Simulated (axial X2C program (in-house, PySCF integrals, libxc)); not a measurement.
**GeO⁺: EOM-EA-CCSD levels**

Wanted for GeO⁺: EOM-EA-CCSD levels, at the two-component level.

Program: an in-house X2C program for linear molecules on PySCF integrals. Level of theory: two-component X2C with atomic mean-field terms, Ge dyall-acv3z, O dyall-av3z. These are calculated values, not measurements.

## Step 1: Input

File task.json:

```json
{"zs": [32, 8], "q": 1, "bas": ["dyall-acv3z", "dyall-av3z"], "r0": 1.68, "eom": "ea", "thr": -2.0, "nmax": 92, "grid": [1, 0.96, 1.045, 0.92, 1.09, 1.15]}
```

Keys: zs atomic numbers; q charge; bas basis sets; r0 starting distance in Å; eom kind of EOM run; thr threshold in hartree for freezing inner shells (an s shell follows its p shell); nmax most natural virtual spinors; grid distances as factors.

Launch:

```bash
$ python soeom.py task.json out
```

Nuclei are Gaussian, cores are contracted, and the Gaunt term is on.

## Step 2: EOM-EA-CCSD at 1.771 Å

Reference: the closed shell GeO²⁺; 18 electrons correlated, 84 virtual spinors; roots sought by Ω: 1/2: 5, 3/2: 4, 5/2: 2, 7/2: 1.

Output:

```text
two-component X2C + atomic mean field  HF
basis functions 178  fitting functions 970  grid points 5076
iter        total energy     max residual
   1      -2170.285125599     2.96e-01
   2      -2170.320061007     1.02e-02
   3      -2170.324299213     6.25e-03
   4      -2170.325316698     4.08e-03
   5      -2170.326146695     1.87e-03
   6      -2170.326352995     6.98e-04
   7      -2170.326375012     7.87e-04
   8      -2170.326396190     8.83e-04
   9      -2170.326332199     5.39e-04
  10      -2170.326294971     5.00e-05
  11      -2170.326294701     1.06e-05
  12      -2170.326294703     2.41e-06
  13      -2170.326294703     9.72e-07
converged
one-electron -3149.72281471  Coulomb 989.84774360  exact exchange -86.21866772  xc functional 0.00000000  nuclear repulsion 76.49314850  atomic mean-field constant -0.72570438
correlated 18  virtual 286  natural virtual 84  E(MP2) -0.718375912  MP2 remainder -0.200487800
iter   CCSD correlation   residual
   1     -0.496210957   1.75e-01
   2     -0.512266090   1.14e-01
   3     -0.525773895   7.30e-02
   4     -0.528236905   4.23e-02
   5     -0.531514591   2.18e-02
   6     -0.532071156   8.91e-03
   7     -0.532009740   6.25e-03
   8     -0.532066575   5.18e-03
   9     -0.531987209   4.78e-03
  10     -0.531943964   4.94e-03
  11     -0.531995674   4.49e-03
  12     -0.531871239   3.02e-03
  13     -0.531872319   1.38e-03
  14     -0.531903147   5.59e-04
  15     -0.531913735   2.47e-04
  16     -0.531919200   1.38e-04
  17     -0.531926122   9.61e-05
  18     -0.531927216   7.11e-05
  19     -0.531928683   6.19e-05
  20     -0.531928468   6.08e-05
  21     -0.531928574   6.17e-05
  22     -0.531929262   5.92e-05
  23     -0.531929858   5.07e-05
  24     -0.531930070   3.54e-05
  25     -0.531929602   2.43e-05
  26     -0.531929586   1.78e-05
(T) -0.017547262  T1 0.0702  D1 0.1305  max T2 0.148
EOM-EA-CCSD roots
2*Omega      energy/Eh   energy/eV  one-particle weight
    1      -0.74139631    -20.1744      0.915
    1      -0.63842582    -17.3725      0.004
    1      -0.54900298    -14.9391      0.958
    1      -0.50983707    -13.8734      0.000
    1      -0.49807103    -13.5532      0.000
    3      -0.63945859    -17.4006      0.003
    3      -0.54540141    -14.8411      0.957
    3      -0.50999630    -13.8777      0.000
    3      -0.49690778    -13.5215      0.000
    5      -0.49559858    -13.4859      0.000
    5      -0.46331910    -12.6076      0.000
    7      -0.49409395    -13.4450      0.000
```

T1 in the output is the amplitude norm over the root of the electron number; divide by √2 for the Lee–Taylor value.

| Ω | binding energy (eV) | above lowest (cm⁻¹) | spinor | weight |
| --- | --- | --- | --- | --- |
| 1/2 | 20.174 | 0 | 60% O pσ, 26% Ge pσ, 10% Ge sσ | 0.91 |
| 1/2 | 14.939 | 42230 | 82% Ge pπ, 7% O pπ | 0.96 |
| 3/2 | 14.841 | 43020 | 82% Ge pπ, 7% O pπ | 0.96 |

Wall time 56 s (1 thread of Arm Neoverse N1, shared host); peak memory 1 GiB.

## Step 3: EOM-EA-CCSD at 1.700 Å

| Ω | binding energy (eV) | above lowest (cm⁻¹) | spinor | weight |
| --- | --- | --- | --- | --- |
| 1/2 | 20.266 | 0 | 56% O pσ, 26% Ge pσ, 12% Ge sσ | 0.93 |
| 1/2 | 14.844 | 43730 | 79% Ge pπ, 7% O pπ, 6% O dπ | 0.96 |
| 3/2 | 14.749 | 44490 | 79% Ge pπ, 7% O pπ | 0.95 |

Run time: 69 s. Hardware: 1 thread of Arm Neoverse N1, shared host; peak memory 1.1 GiB.

## Step 4: EOM-EA-CCSD at 1.851 Å

| Ω | binding energy (eV) | above lowest (cm⁻¹) | spinor | weight |
| --- | --- | --- | --- | --- |
| 1/2 | 19.992 | 0 | 63% O pσ, 25% Ge pσ, 8% Ge sσ | 0.90 |
| 1/2 | 15.029 | 40030 | 85% Ge pπ | 0.96 |
| 3/2 | 14.927 | 40860 | 85% Ge pπ | 0.96 |

It took 65 s on 1 thread of Arm Neoverse N1, shared host; peak memory 1.1 GiB.

## Step 5: EOM-EA-CCSD at 1.629 Å

| Ω | binding energy (eV) | above lowest (cm⁻¹) | spinor | weight |
| --- | --- | --- | --- | --- |
| 1/2 | 20.300 | 0 | 53% O pσ, 27% Ge pσ, 14% Ge sσ | 0.94 |
| 1/2 | 14.728 | 44940 | 76% Ge pπ, 8% O pπ, 7% O dπ | 0.95 |
| 3/2 | 14.637 | 45680 | 76% Ge pπ, 8% O pπ, 7% Ge dπ | 0.95 |

Wall time 66 s (1 thread of Arm Neoverse N1, shared host); peak memory 1.1 GiB.

## Step 6: EOM-EA-CCSD at 1.930 Å

| Ω | binding energy (eV) | above lowest (cm⁻¹) | spinor | weight |
| --- | --- | --- | --- | --- |
| 1/2 | 19.729 | 0 | 65% O pσ, 25% Ge pσ, 6% Ge sσ | 0.88 |
| 1/2 | 15.106 | 37290 | 87% Ge pπ | 0.96 |
| 3/2 | 15.000 | 38150 | 87% Ge pπ | 0.96 |

It took 82 s on 1 thread of Arm Neoverse N1, shared host; peak memory 1.1 GiB.

## Step 7: Curves of the states

Energies in eV from the lowest point of the lowest state; states are followed by energy order within each Ω.

| R (Å) | (1)Ω=1/2 | (3)Ω=1/2 | (2)Ω=3/2 |
| --- | --- | --- | --- |
| 1.629 | 0.0000 | 5.5718 | 5.6632 |
| 1.700 | 0.0214 | 5.4432 | 5.5377 |
| 1.771 | 0.1572 | 5.3925 | 5.4905 |
| 1.851 | 0.3919 | 5.3551 | 5.4574 |
| 1.930 | 0.7346 | 5.3575 | 5.4643 |

## Step 8: What came out

```
                     quantity                             value
       lowest root at 1.771 Å                Ω = 1/2, 20.174 eV
next root led by one particle  Ω = 1/2, about 42230 cm⁻¹ higher
          T1 of the reference                             0.050
```

What this shows: The added electron is bound by 20.17 eV in a spinor of 60% O pσ, 26% Ge pσ, 10% Ge sσ. Errors of 0.1 to 0.3 eV are usual at this size, and roots led by higher excitations are left out, so the list is incomplete, and low states of that kind can be missing. T1 or the largest double amplitude of the reference is raised, which lowers the reliability.
